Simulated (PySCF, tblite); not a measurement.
# Ga₃H₁₄N₃OSi, a small molecule taken as a stand-in for a surface group (GaN 3-ring): infrared bands, NMR shifts, core binding energies and electronic excitations, part 2 of 2

tblite 0.8.0 and PySCF 2.14.0. Atoms count from 0, parts from 1. The steps go on from the part before.

### 5 Core-electron binding energies: SCAN, X2C

Job settings and geometry (Å):

```
{"job": {"kind": "xps", "holes": 4}, "charge": 0, "multiplicity": 1}
N     -0.445525    -1.207475    -0.731547
Ga     1.391322    -0.482129    -0.301532
N      1.146986    -1.152245     1.667309
Ga    -0.559444    -0.516677     2.441791
N     -1.236651     0.957865     1.218164
Ga    -1.528431     0.467652    -0.731639
Si    -0.197902     1.643967    -2.351594
O      1.073496     0.511084    -2.279306
H     -0.443294    -1.723752    -1.615498
H     -0.762990    -1.866613    -0.015137
H      1.723866     0.963336     0.148288
H      2.449254    -1.432082    -0.896131
H      1.238321    -2.169799     1.736933
H      1.934648    -0.775273     2.201139
H     -1.584565    -1.681372     2.387793
H     -0.277690     0.216395     3.779660
H     -2.100420     1.331913     1.624855
H     -0.551024     1.717068     1.300798
H     -3.043835     0.047924    -0.785024
H      0.464478     2.942154    -2.096899
H     -0.487951     1.595913    -3.799674
H      1.797352     0.612145    -2.902750
```

With the program's defaults for keys left out, this is: delta-SCF UKS SCAN, pcX-2 on the ionised atom, pcseg-1 elsewhere, spin-free X2C.

What it wrote:

```text
ground state, core basis on atom 0 (N), 256 functions
  cycle   1  E = -6357.03884593  |g| = 9.11e-01
  cycle   2  E = -6356.63348160  |g| = 1.65e+00
  cycle   3  E = -6357.20311191  |g| = 1.65e-01
  cycle   4  E = -6357.20939285  |g| = 6.54e-02
  cycle   5  E = -6357.21021067  |g| = 2.69e-02
  cycle   6  E = -6357.21038680  |g| = 6.85e-03
  cycle   7  E = -6357.21039596  |g| = 1.53e-03
  cycle   8  E = -6357.21039990  |g| = 6.25e-04
  cycle   9  E = -6357.21040370  |g| = 2.40e-04
  E(ground) = -6358.02563020 Eh
hole in N 1s of atom 0
  cycle   1  E = -6341.61195769  |g| = 1.87e+00
  cycle   2  E = -6338.62574457  |g| = 2.80e+00
  cycle   3  E = -6342.15283074  |g| = 5.12e-01
  cycle   4  E = -6342.27502169  |g| = 3.24e-01
  cycle   5  E = -6342.32554447  |g| = 1.64e-01
  cycle   6  E = -6342.33761314  |g| = 3.41e-02
  cycle   7  E = -6342.33814978  |g| = 9.14e-03
  cycle   8  E = -6342.33819138  |g| = 4.04e-03
  cycle   9  E = -6342.33820026  |g| = 2.07e-03
  cycle  10  E = -6342.33820096  |g| = 8.21e-04
  cycle  11  E = -6342.33820026  |g| = 2.55e-04
  E(ion) = -6343.15344974 Eh   <S^2> = 0.7661   hole on atom = 1.000   binding energy = 404.693 eV
ground state, core basis on atom 2 (N), 256 functions
  cycle   1  E = -6357.20904377  |g| = 7.22e-02
  cycle   2  E = -6357.20904651  |g| = 1.30e-02
  cycle   3  E = -6357.20899315  |g| = 1.91e-02
  cycle   4  E = -6357.20907838  |g| = 2.66e-03
  cycle   5  E = -6357.20908110  |g| = 3.18e-04
  E(ground) = -6358.02502443 Eh
hole in N 1s of atom 2
  cycle   1  E = -6341.62802502  |g| = 1.86e+00
  cycle   2  E = -6337.38431521  |g| = 2.87e+00
  cycle   3  E = -6341.98182756  |g| = 7.19e-01
  cycle   4  E = -6342.28306477  |g| = 3.82e-01
  cycle   5  E = -6342.32746449  |g| = 2.32e-01
  cycle   6  E = -6342.34807955  |g| = 4.29e-02
  cycle   7  E = -6342.34903106  |g| = 1.12e-02
  cycle   8  E = -6342.34909333  |g| = 5.67e-03
  cycle   9  E = -6342.34910646  |g| = 2.89e-03
  cycle  10  E = -6342.34911133  |g| = 9.79e-04
  cycle  11  E = -6342.34910965  |g| = 3.24e-04
  E(ion) = -6343.16499021 Eh   <S^2> = 0.7666   hole on atom = 1.000   binding energy = 404.362 eV
ground state, core basis on atom 4 (N), 256 functions
  cycle   1  E = -6357.21049641  |g| = 7.21e-02
  cycle   2  E = -6357.21049557  |g| = 1.42e-02
  cycle   3  E = -6357.21042425  |g| = 2.18e-02
  cycle   4  E = -6357.21053664  |g| = 2.53e-03
  cycle   5  E = -6357.21054299  |g| = 3.39e-04
  E(ground) = -6358.02530191 Eh
hole in N 1s of atom 4
  cycle   1  E = -6341.60554329  |g| = 1.87e+00
  cycle   2  E = -6336.69582558  |g| = 3.15e+00
  cycle   3  E = -6342.00888700  |g| = 6.82e-01
  cycle   4  E = -6342.18771974  |g| = 5.74e-01
  cycle   5  E = -6342.31359239  |g| = 1.93e-01
  cycle   6  E = -6342.33067539  |g| = 3.72e-02
  cycle   7  E = -6342.33135384  |g| = 1.56e-02
  cycle   8  E = -6342.33143948  |g| = 8.41e-03
  cycle   9  E = -6342.33147337  |g| = 1.73e-03
  cycle  10  E = -6342.33147181  |g| = 7.88e-04
  cycle  11  E = -6342.33147315  |g| = 3.22e-04
  E(ion) = -6343.14618595 Eh   <S^2> = 0.7669   hole on atom = 1.000   binding energy = 404.881 eV
ground state, core basis on atom 6 (Si), 267 functions
  cycle   1  E = -6357.29519099  |g| = 2.88e-01
  cycle   2  E = -6357.29523436  |g| = 4.05e-02
  cycle   3  E = -6357.29506720  |g| = 4.12e-02
  cycle   4  E = -6357.29536843  |g| = 1.42e-02
  cycle   5  E = -6357.29541299  |g| = 1.44e-03
  cycle   6  E = -6357.29541737  |g| = 1.94e-04
  E(ground) = -6358.07155963 Eh
hole in Si 2p of atom 6
  cycle   1  E = -6353.01496698  |g| = 1.23e+00
  cycle   2  E = -6348.83717914  |g| = 2.24e+00
  cycle   3  E = -6352.96588284  |g| = 7.10e-01
  cycle   4  E = -6353.32145621  |g| = 2.15e-01
  cycle   5  E = -6353.33118840  |g| = 2.06e-01
  cycle   6  E = -6353.34969805  |g| = 4.27e-02
  cycle   7  E = -6353.35046623  |g| = 1.94e-02
  cycle   8  E = -6353.35061765  |g| = 5.34e-03
  cycle   9  E = -6353.35063453  |g| = 1.10e-03
  cycle  10  E = -6353.35063312  |g| = 4.59e-04
  E(ion) = -6354.13822229 Eh   <S^2> = 0.7519   hole on atom = 1.002   binding energy = 107.032 eV
  2p3/2 = 106.763 eV   2p1/2 = 107.390 eV
```

It took 3.9 min on 1 thread of AMD EPYC, shared host; peak memory 1 GiB.

Binding energies by hole, beside the orbital energy of the ground state; the difference holds orbital relaxation and, for a density functional, its self-interaction error:

| hole | stands for | environment | ΔSCF (eV; 2p as the shell's mean) | −ε (eV) | ⟨S²⟩ |
| --- | --- | --- | --- | --- | --- |
| N1s on N0 | N0 | nitrogen bonded to 2 Ga, 2 H | 404.69 | 386.3 | 0.766 |
| N1s on N2 | N2 | nitrogen bonded to 2 Ga, 2 H | 404.36 | 385.8 | 0.767 |
| N1s on N4 | N4 | nitrogen bonded to 2 Ga, 2 H | 404.88 | 386.5 | 0.767 |
| Si2p on Si6 | Si6 | silicon bonded to Ga, O, 2 H | 106.97 | 96.5 | 0.752 |

With the spin-orbit splitting: Si6 2p3/2 106.76, 2p1/2 107.39 eV. The table gives each 2p level as the mean over the whole 2p shell (two parts 2p3/2, one part 2p1/2), which differs a little from the single hole in the log.

### 6 Ultraviolet spectrum: wB97X-D/def2-SVP

Same as in step 5 but for these lines:

```diff
@@ -1,2 +1,2 @@
-{"job": {"kind": "xps", "holes": 4}, "charge": 0, "multiplicity": 1}
+{"job": {"kind": "uv", "xc": "wB97X-D", "basis": "def2-SVP", "nstates": 6, "ntriplets": 2, "ip": false}, "charge": 0, "multiplicity": 1}
 N     -0.445525    -1.207475    -0.731547
```

Method: TDDFT wB97X-D/def2-SVP, vertical, gas phase, core orbitals frozen in the response.

What it wrote:

```text
coarse grid: 83808 points
cycle   1  E = -6311.0305191372  dE = -1.030e+00  |g| = 1.004e+00  |ddm| = 4.505e+00
cycle   2  E = -6311.0117455978  dE =  1.877e-02  |g| = 1.115e+00  |ddm| = 1.486e+00
cycle   3  E = -6311.2063094868  dE = -1.946e-01  |g| = 6.367e-02  |ddm| = 8.264e-01
cycle   4  E = -6311.2073025504  dE = -9.931e-04  |g| = 4.000e-02  |ddm| = 1.073e-01
cycle   5  E = -6311.2075637006  dE = -2.612e-04  |g| = 8.896e-03  |ddm| = 3.597e-02
cycle   6  E = -6311.2075827883  dE = -1.909e-05  |g| = 1.313e-03  |ddm| = 1.352e-02
cycle   7  E = -6311.2075836294  dE = -8.411e-07  |g| = 5.743e-04  |ddm| = 3.331e-03
final grid: 171192 points
cycle   8  E = -6311.2082865970  dE = -2.215e-06  |g| = 6.468e-04  |ddm| = 5.784e-03
cycle   9  E = -6311.2082866488  dE = -5.184e-08  |g| = 6.247e-04  |ddm| = 1.316e-03
cycle  10  E = -6311.2082867169  dE = -6.810e-08  |g| = 8.024e-05  |ddm| = 4.932e-04
cycle  11  E = -6311.2082867196  dE = -2.700e-09  |g| = 2.525e-05  |ddm| = 2.025e-04
cycle  12  E = -6311.2082867198  dE = -2.237e-10  |g| = 1.214e-05  |ddm| = 4.936e-05
converged SCF energy = -6311.2082867198

Static polarisability (au): isotropic 125.893, principal 110.691 120.777 146.210

Singlet excitations
state   eV       nm        f      main configurations
  1   6.1902    200.3   0.04004   H-2->L 0.32, H->L 0.31, H-1->L 0.29
  2   6.6153    187.4   0.01862   H->L+1 0.44, H->L 0.19, H-2->L+1 0.13
  3   6.6484    186.5   0.02184   H->L 0.36, H-1->L 0.15, H-2->L+1 0.10
  4   6.8729    180.4   0.05152   H-1->L+1 0.52, H->L+1 0.23
  5   7.0613    175.6   0.03250   H-5->L 0.27, H-4->L 0.23, H-2->L 0.18
  6   7.3385    169.0   0.01355   H-4->L 0.25, H-1->L 0.22, H-2->L 0.21

Triplet excitations (Tamm-Dancoff, eV): 5.4378 5.8369
```

It took 3.6 min on 1 thread of AMD EPYC, shared host; peak memory 1.4 GiB.

The orbitals next to the gap, with their largest atomic shares:

| orbital | eV | atoms |
| --- | --- | --- |
| HOMO−3 | -9.61 | Ga3 29 %, H14 23 %, H15 16 % |
| HOMO−2 | -9.54 | Si6 22 %, Ga5 18 %, H11 15 % |
| HOMO−1 | -9.15 | N2 20 %, H15 14 %, Ga3 12 % |
| HOMO | -9.08 | Ga1 22 %, H10 19 %, H11 12 % |
| LUMO | 1.42 | Si6 45 %, Ga5 24 %, O7 6 % |
| LUMO+1 | 1.68 | Ga5 41 %, Si6 15 %, Ga3 12 % |
| LUMO+2 | 2.76 | Ga3 29 %, Ga1 14 %, H12 12 % |

With each of the 6 states as a Gaussian band of 0.4 eV half-width at 1/e, the curve within the window shown has maxima at 181 nm (ε 4,500) L/(mol cm). Beyond the last state computed it falls off for lack of states. The curve at chosen wavelengths:

| nm | ε (L/mol/cm) |
| --- | --- |
| 162 | 533 |
| 164 | 856 |
| 167 | 1528 |
| 169 | 2081 |
| 171 | 2679 |
| 174 | 3548 |
| 176 | 4021 |
| 179 | 4452 |
| 181 | 4525 |
| 183 | 4440 |
| 186 | 4098 |
| 188 | 3796 |
| 190 | 3485 |
| 193 | 3054 |
| 195 | 2801 |
| 197 | 2568 |
| 200 | 2225 |
| 202 | 1988 |
| 204 | 1741 |
| 207 | 1362 |
| 209 | 1118 |
| 212 | 787 |
| 214 | 601 |
| 216 | 447 |
| 219 | 272 |
| 221 | 189 |

Further results of this job:

| property | computed |
| --- | --- |
| dipole moment (D) | 1.84 |
| polarisability (Å³) | 18.66 |
| HOMO–LUMO gap (eV) | 10.50 |
| −ε(HOMO) (eV) | 9.08 |

### 7 NMR shieldings: PBE/pcSseg-1

Same as in step 6 but for these lines:

```diff
@@ -1,2 +1,2 @@
-{"job": {"kind": "uv", "xc": "wB97X-D", "basis": "def2-SVP", "nstates": 6, "ntriplets": 2, "ip": false}, "charge": 0, "multiplicity": 1}
+{"job": {"kind": "nmr", "xc": "PBE", "basis": "pcSseg-1", "pop": false}, "charge": 0, "multiplicity": 1}
 N     -0.445525    -1.207475    -0.731547
```

Level: GIAO PBE/pcSseg-1 NMR shielding, non-relativistic, gas phase.

What it wrote:

```text
coarse grid: 83808 points
cycle   1  E = -6309.6627662901  dE = -9.820e-01  |g| = 2.380e+00  |ddm| = 4.679e+00
cycle   2  E = -6308.3223923868  dE =  1.340e+00  |g| = 3.722e+00  |ddm| = 3.996e+00
cycle   3  E = -6310.0726040842  dE = -1.750e+00  |g| = 7.320e-01  |ddm| = 3.504e+00
cycle   4  E = -6310.1753486971  dE = -1.027e-01  |g| = 1.877e-01  |ddm| = 7.341e-01
cycle   5  E = -6310.1789726341  dE = -3.624e-03  |g| = 5.274e-02  |ddm| = 2.054e-01
cycle   6  E = -6310.1795785124  dE = -6.059e-04  |g| = 2.048e-02  |ddm| = 9.037e-02
cycle   7  E = -6310.1796659072  dE = -8.739e-05  |g| = 6.104e-03  |ddm| = 2.508e-02
cycle   8  E = -6310.1796737008  dE = -7.794e-06  |g| = 1.496e-03  |ddm| = 7.926e-03
final grid: 171192 points
cycle   9  E = -6310.1795688155  dE =  1.567e-07  |g| = 2.515e-03  |ddm| = 1.005e-02
cycle  10  E = -6310.1795662608  dE =  2.555e-06  |g| = 4.743e-03  |ddm| = 7.235e-03
cycle  11  E = -6310.1795699727  dE = -3.712e-06  |g| = 4.810e-04  |ddm| = 4.115e-03
cycle  12  E = -6310.1795700280  dE = -5.532e-08  |g| = 1.209e-04  |ddm| = 7.141e-04
cycle  13  E = -6310.1795700306  dE = -2.635e-09  |g| = 1.873e-05  |ddm| = 1.161e-04
cycle  14  E = -6310.1795700307  dE = -6.548e-11  |g| = 5.052e-06  |ddm| = 2.425e-05
converged SCF energy = -6310.1795700307

GIAO shielding tensors (ppm)
atom      isotropic    diamagn.    paramagn.     s11        s22        s33       span
  0 N      229.423     321.575     -92.151    184.953    216.412    286.905    101.951
  1 Ga    1502.717    2640.463   -1137.746   1315.043   1532.091   1661.018    345.975
  2 N      221.290     318.200     -96.910    198.297    228.145    237.428     39.131
  3 Ga    1407.977    2637.616   -1229.639   1392.144   1396.951   1434.837     42.693
  4 N      234.297     319.394     -85.098    214.655    231.723    256.513     41.858
  5 Ga    1421.762    2639.606   -1217.845   1359.001   1405.950   1500.334    141.333
  6 Si     344.856     879.763    -534.907    260.985    339.426    434.157    173.173
  7 O      308.005     393.492     -85.487    231.604    310.813    381.599    149.995
  8 H       30.861      32.554      -1.693     24.378     25.714     42.491     18.114
  9 H       30.313      33.975      -3.662     23.317     27.997     39.623     16.305
 10 H       26.695      32.240      -5.545     20.611     24.394     35.079     14.468
 11 H       26.980      30.892      -3.913     19.352     22.366     39.220     19.868
 12 H       30.747      31.158      -0.411     25.218     26.573     40.449     15.231
 13 H       30.955      31.149      -0.195     24.718     26.788     41.358     16.640
 14 H       26.888      29.371      -2.483     21.084     22.383     37.197     16.113
 15 H       26.793      28.069      -1.276     19.913     21.678     38.789     18.875
 16 H       30.966      29.887       1.079     23.708     26.591     42.599     18.891
 17 H       29.451      32.279      -2.828     24.655     25.459     38.237     13.582
 18 H       26.231      28.553      -2.322     19.919     20.729     38.046     18.128
 19 H       25.837      28.109      -2.272     22.076     23.972     31.463      9.387
 20 H       25.800      27.562      -1.762     21.486     24.048     31.866     10.379
 21 H       30.954      32.091      -1.137     20.608     26.445     45.810     25.201
```

Run time: 5.5 min. Hardware: 1 thread of AMD EPYC, shared host; peak memory 1.4 GiB.

In short: σ N2 221.3, N0 229.4, N4 234.3, Ga3 1408, H20 25.80, H19 25.84 ppm.

### 8 Shielding tensors: PBE/LANL2DZ

Same as in step 7 but for these lines:

```diff
@@ -1,2 +1,2 @@
-{"job": {"kind": "nmr", "xc": "PBE", "basis": "pcSseg-1", "pop": false}, "charge": 0, "multiplicity": 1}
+{"job": {"kind": "nmr", "xc": "PBE", "basis": "LANL2DZ", "pop": false, "scf": {"max_cycle": 92}}, "charge": 0, "multiplicity": 1}
 N     -0.445525    -1.207475    -0.731547
```

With the program's defaults for keys left out, this is: GIAO PBE/LANL2DZ NMR shielding, non-relativistic, gas phase.

What it wrote:

```text
final grid: 171192 points
cycle   1  E = -257.3275925789  dE = -3.098e+01  |g| = 1.271e+00  |ddm| = 5.102e+00
cycle   2  E = -256.3086848439  dE =  1.019e+00  |g| = 2.492e+00  |ddm| = 3.594e+00
cycle   3  E = -257.7587297566  dE = -1.450e+00  |g| = 3.523e-01  |ddm| = 2.577e+00
cycle   4  E = -257.7985829107  dE = -3.985e-02  |g| = 1.232e-01  |ddm| = 6.782e-01
cycle   5  E = -257.8009339444  dE = -2.351e-03  |g| = 7.337e-02  |ddm| = 1.660e-01
cycle   6  E = -257.8022737025  dE = -1.340e-03  |g| = 9.760e-03  |ddm| = 7.940e-02
cycle   7  E = -257.8023116595  dE = -3.796e-05  |g| = 1.860e-03  |ddm| = 1.965e-02
cycle   8  E = -257.8023124809  dE = -8.214e-07  |g| = 1.062e-03  |ddm| = 3.319e-03
cycle   9  E = -257.8023127466  dE = -2.657e-07  |g| = 2.699e-04  |ddm| = 1.055e-03
cycle  10  E = -257.8023127660  dE = -1.932e-08  |g| = 3.879e-05  |ddm| = 3.819e-04
cycle  11  E = -257.8023127666  dE = -6.680e-10  |g| = 1.984e-05  |ddm| = 1.170e-04
converged SCF energy = -257.8023127666

GIAO shielding tensors (ppm)
atom      isotropic    diamagn.    paramagn.     s11        s22        s33       span
  0 N      232.384     318.265     -85.880    193.087    219.136    284.930     91.844
  1 Ga         nan         nan         nan        nan        nan        nan        nan
  2 N      224.479     314.963     -90.484    201.488    228.125    243.823     42.336
  3 Ga         nan         nan         nan        nan        nan        nan        nan
  4 N      235.818     315.617     -79.799    216.978    232.096    258.379     41.402
  5 Ga         nan         nan         nan        nan        nan        nan        nan
  6 Si         nan         nan         nan        nan        nan        nan        nan
  7 O      328.326     395.766     -67.440    232.445    337.231    415.302    182.856
  8 H       32.700      31.263       1.437     25.559     28.901     43.641     18.082
  9 H       32.473      31.801       0.673     25.460     29.586     42.374     16.914
 10 H       27.759      31.108      -3.350     24.815     28.483     29.978      5.163
 11 H       27.670      30.827      -3.157     23.854     27.468     31.690      7.836
 12 H       32.729      31.089       1.640     27.160     28.935     42.093     14.932
 13 H       32.977      31.055       1.922     27.183     28.533     43.214     16.031
 14 H       27.535      29.546      -2.011     25.504     26.359     30.742      5.238
 15 H       27.548      28.917      -1.370     24.337     27.036     31.270      6.932
 16 H       33.123      30.308       2.815     26.997     27.932     44.440     17.442
 17 H       31.809      30.178       1.632     26.941     28.278     40.209     13.268
 18 H       27.035      28.225      -1.190     24.490     25.788     30.829      6.339
 19 H       27.548      29.311      -1.762     24.622     26.529     31.494      6.871
 20 H       27.615      29.480      -1.865     23.904     26.737     32.203      8.299
 21 H       33.660      33.449       0.211     23.261     28.855     48.862     25.601
```

Wall time 78 s (1 thread of AMD EPYC, shared host); peak memory 0.83 GiB.

The run ended normally, but its values are not to be used for the molecule: the shieldings of some atoms came out as not-a-number; the basis LANL2DZ leaves the core to a potential or lacks core functions, which properties at the nuclei need.

### 9 Comparing the runs: NMR shifts

Shifts (ppm) of some atoms, chosen among heavy atoms and hydrogens apart, with basis size and wall time:

| run | H20 | H10 | N2 | N0 | N4 | Si6 | O7 | functions | time |
| --- | --- | --- | --- | --- | --- | --- | --- | --- | --- |
| PBE0/pcSseg-1 | 5.55 | 4.65 | 37.4 | 29.2 | 23.9 | -13.4 | 21.9 | 285 | 5.4 min |
| PBE/pcSseg-1 | 5.84 | 4.95 | 46.1 | 37.9 | 33.0 | -14.3 | 28.3 | 285 | 5.5 min |

### 10 Outcome

The summary covers parts 1 to 2.

| quantity | value |
| --- | --- |
| strongest single infrared mode (GFN2-xTB) | 1711 cm⁻¹ |
| ¹H shifts against TMS (PBE0/pcSseg-1) | 5.55, 5.54, 5.14, 4.65, 4.57, 4.50, 4.39, 2.01, 1.20, 0.96, 0.80, 0.76, 0.63, 0.61 ppm |
| ¹⁵N shifts against NH3 (PBE0/pcSseg-1) | 37.4, 29.2, 23.9 ppm |
| ²⁹Si shifts against TMS (PBE0/pcSseg-1) | -13.4 ppm |
| ¹⁷O shifts against H2O (PBE0/pcSseg-1) | 21.9 ppm |
| shieldings of Ga (PBE0/pcSseg-1) | Ga3 1478.9, Ga5 1490.6, Ga1 1568.4 ppm |
| surface potential, least and greatest | -0.85 V and 2.01 V |
| N1s binding energies, SCAN/pcX-2 | N4 404.88, N0 404.69, N2 404.36 eV |
| Si2p binding energies, SCAN/pcX-2 | Si6 106.97 eV |
| lowest singlet (wB97X-D/def2-SVP) | 6.19 eV (200 nm), f = 0.040 |
| brightest single state of those computed | state 4, 6.87 eV, f = 0.052 |
| lowest triplet | 5.44 eV |
| range of the shift of N4 | 23.9 to 33.0 ppm |
| runs | 7, of which 0 failed and 1 ended on unsound input |

What this shows: No mode is imaginary at GFN2-xTB; the softest lies at 57 cm⁻¹. At PBE0/pcSseg-1: The widest tensor belongs to Ga1: span 348 ppm, with a paramagnetic part of -1072 ppm. At PBE0/pcSseg-1, counted by nearest atom on the grid, the HOMO lies on H10 28 %; H11, H18 about 15 % each, the LUMO on Si6 28 %; H19, H20 about 12 % each. The N1s levels kept as sound span 0.52 eV, from N2 (nitrogen bonded to 2 Ga, 2 H) up to N4 (nitrogen bonded to 2 Ga, 2 H). The first singlet state (HOMO−2→LUMO 0.32, HOMO→LUMO 0.31) lies at 6.19 eV and is weak; of the 6 states computed, the strongest absorption comes from state 4 at 6.87 eV. The lowest triplet lies 0.75 eV below the lowest singlet (triplets in Tamm-Dancoff, singlets in full TDDFT). The basis of wB97X-D/def2-SVP has no diffuse functions, so Rydberg states are missing and the high states are unreliable. Among the atoms with a shift in every run: In ppm, N4 moves most: its shift spreads over 9.2 ppm, from 23.9 (PBE0/pcSseg-1) to 33.0 (PBE/pcSseg-1). Tight-binding geometries are rough for metal atoms; that holds for every run here that uses one unrelaxed. Spin-orbit coupling is left out, which matters for shieldings and couplings at and beside the heavy atoms. A capped cluster stands for the solid here, so long-range fields and strain are missing, and bands or shifts of the capping hydrogens have no counterpart in it.
